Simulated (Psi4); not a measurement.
# ZnH2 (SMILES [ZnH2]): CCD/aug-pcseg-1 (density fitting, density fitting for correlation)

Aim: the energy change on altering one bond length of ZnH2 at CCD/aug-pcseg-1 (density fitting, density fitting for correlation), from 2 runs. 

Program for the calculation: Psi4 1.11.

2 further runs of the same task are left out: 1 that didn't finish, 1 set aside as unsound or not needed.

## 1. The system as given

ZnH2 has 3 atoms, charge 0, and is taken as a singlet. SMILES: `[ZnH2]`. Geometry: relaxed at PBE0-D4/def2-TZVP.

Bond lengths: Zn1–H2 1.544 Å, Zn1–H3 1.544 Å. Angles: H2–Zn1–H3 180.0°.

## 2. The energy at CCD/aug-pcseg-1 (density fitting, density fitting for correlation)

Input file calc.in:

```
memory 1600 MB

molecule {
  0 1
  Zn    -0.003700    -0.021600    -0.004400
  H      0.590600     1.324200     0.465500
  H     -0.597900    -1.367400    -0.474400
}

set {
  scf_type df
  cc_type  df
}

E = energy('ccd/aug-pcseg-1')
```

The run is started by

```bash
psi4 -i calc.in -o calc.out -n 1
```

calc.out, shortened:

```text
[...]
  Running in c1 symmetry.
[...]
  Nuclear repulsion =   20.729909730469121
[...]
  Multiplicity = 1
[...]
  Nalpha       = 16
  Nbeta        = 16
[...]
    Number of basis functions: 65
[...]
   @DF-RHF iter   1: -1777.40125860473358   -2.93216e+00   2.58316e-02 DIIS/ADIIS
[...]
   @DF-RHF iter  11: -1778.69657251762601   -4.32010e-12   1.77467e-09 DIIS
[...]
    Orbital Energies [Eh]
    ---------------------
    Doubly Occupied:
       1A   -353.172627     2A    -44.269638     3A    -38.866494
       4A    -38.866494     5A    -38.863006     6A     -5.629740
       7A     -3.855320     8A     -3.855320     9A     -3.852287
      10A     -0.807296    11A     -0.807296    12A     -0.803200
      13A     -0.799353    14A     -0.799353    15A     -0.464233
      16A     -0.400597
[...]
  @DF-RHF Final Energy: -1778.69657251762601
   => Energetics <=
    Nuclear Repulsion Energy =             20.7299097304691209
    One-Electron Energy =               -2526.6284575354188746
    Two-Electron Energy =                 727.2019752873239895
    Total Energy =                      -1778.6965725176260094
[...]
 Multipole Moments:
 ------------------------------------------------------------------------------------
     Multipole            Electronic (a.u.)      Nuclear  (a.u.)        Total (a.u.)
 ------------------------------------------------------------------------------------
 L = 1.  Multiply by 2.5417464519 to convert [e a0] to [Debye]
 Dipole X            :         -0.0001558            0.0000883           -0.0000675
 Dipole Y            :         -0.0001832            0.0001038           -0.0000793
 Dipole Z            :         -0.0000146            0.0000078           -0.0000069
 Magnitude           :                                                    0.0001044
[...]
	DF-MP2 Total Energy (a.u.)         : -1779.04674323974905
[...]
```

Run time: 3 s. Hardware: 1 thread of Intel Xeon 6975P-C (Granite Rapids), shared host; peak memory 0.23 GiB.

## 3. The distorted shape, same level

Input file h2zn.xyz:

```xyz
3
H2Zn
Zn     0.233999     0.516763     0.183615
H      0.828299     1.862563     0.653515
H     -0.597900    -1.367400    -0.474400
```

Input file h2zn.py:

```python
import psi4

psi4.set_memory(1600000000)
psi4.set_num_threads(1)
psi4.core.set_output_file('h2zn.out', False)

with open('h2zn.xyz') as f:
    atoms = ''.join(f.readlines()[2:])
mol = psi4.geometry('0 1\n' + atoms + '')

psi4.set_options({
    'reference': 'rhf',
    'scf_type': 'df',
    'cc_type': 'df',
})

energy_value = psi4.energy('ccd/aug-pcseg-1')
print(f'total energy {energy_value:.8f} hartree = {energy_value * 27.211386:.5f} eV')
```

The run is started by

```bash
python h2zn.py
```

h2zn.out, shortened:

```text
[...]
  Running in c1 symmetry.
[...]
  Nuclear repulsion =   17.764237910759043
[...]
  Multiplicity = 1
[...]
  Nalpha       = 16
  Nbeta        = 16
[...]
    Number of basis functions: 65
[...]
   @DF-RHF iter   1: -1777.25956724309231   -3.02746e+00   2.53240e-02 ADIIS/DIIS
[...]
   @DF-RHF iter  12: -1778.65504014025487   -2.27374e-12   2.24211e-09 DIIS
[...]
    Orbital Energies [Eh]
    ---------------------
    Doubly Occupied:
       1A   -353.195637     2A    -44.289690     3A    -38.887102
       4A    -38.887102     5A    -38.883642     6A     -5.653866
       7A     -3.881066     8A     -3.881066     9A     -3.876112
      10A     -0.833013    11A     -0.833013    12A     -0.825103
      13A     -0.824910    14A     -0.824910    15A     -0.463818
      16A     -0.353616
[...]
  @DF-RHF Final Energy: -1778.65504014025487
   => Energetics <=
    Nuclear Repulsion Energy =             17.7642379107590429
    One-Electron Energy =               -2520.0512281922956390
    Two-Electron Energy =                 723.6319501412815498
    Total Energy =                      -1778.6550401402548687
[...]
 Multipole Moments:
 ------------------------------------------------------------------------------------
     Multipole            Electronic (a.u.)      Nuclear  (a.u.)        Total (a.u.)
 ------------------------------------------------------------------------------------
 L = 1.  Multiply by 2.5417464519 to convert [e a0] to [Debye]
 Dipole X            :         -0.0002219            0.0001236           -0.0000983
 Dipole Y            :         -0.0002609            0.0001454           -0.0001156
 Dipole Z            :          1.2237730           -0.5965172            0.6272558
 Magnitude           :                                                    0.6272558
[...]
	DF-MP2 Total Energy (a.u.)         : -1778.99353765438491
[...]
```

Standard output:

```text
total energy -1778.98343969 hartree = -48408.60507 eV
```

Run time: 3.3 s. Hardware: 1 thread of Intel Xeon 6975P-C (Granite Rapids), shared host; peak memory 0.22 GiB.

## 4. Outcome

Level: CCD/aug-pcseg-1 (density fitting, density fitting for correlation).

| quantity | value |
| --- | --- |
| first shape: total energy | -1779.03104 Eh |
| first shape: HOMO energy (Hartree–Fock orbitals) | -10.90 eV |
| first shape: LUMO energy (Hartree–Fock orbitals) | 0.73 eV |
| first shape: HOMO–LUMO gap (Hartree–Fock orbitals) | 11.63 eV |
| first shape: correlation energy | -334.5 mEh |
| distorted shape: total energy | -1778.98344 Eh |
| distorted shape: HOMO energy (Hartree–Fock orbitals) | -9.62 eV |
| distorted shape: LUMO energy (Hartree–Fock orbitals) | 0.76 eV |
| distorted shape: HOMO–LUMO gap (Hartree–Fock orbitals) | 10.38 eV |
| distorted shape: correlation energy | -328.4 mEh |
| energy change with the Zn1–H3 bond stretched from 1.544 to 2.162 Å | 1.295 eV |

In words: With the Zn1–H3 bond stretched from 1.544 to 2.162 Å the energy rises by 1.30 eV (125 kJ/mol). The first shape isn't relaxed at this level, so the change isn't measured from a minimum. A restricted reference can't describe the breaking bond well at this length.
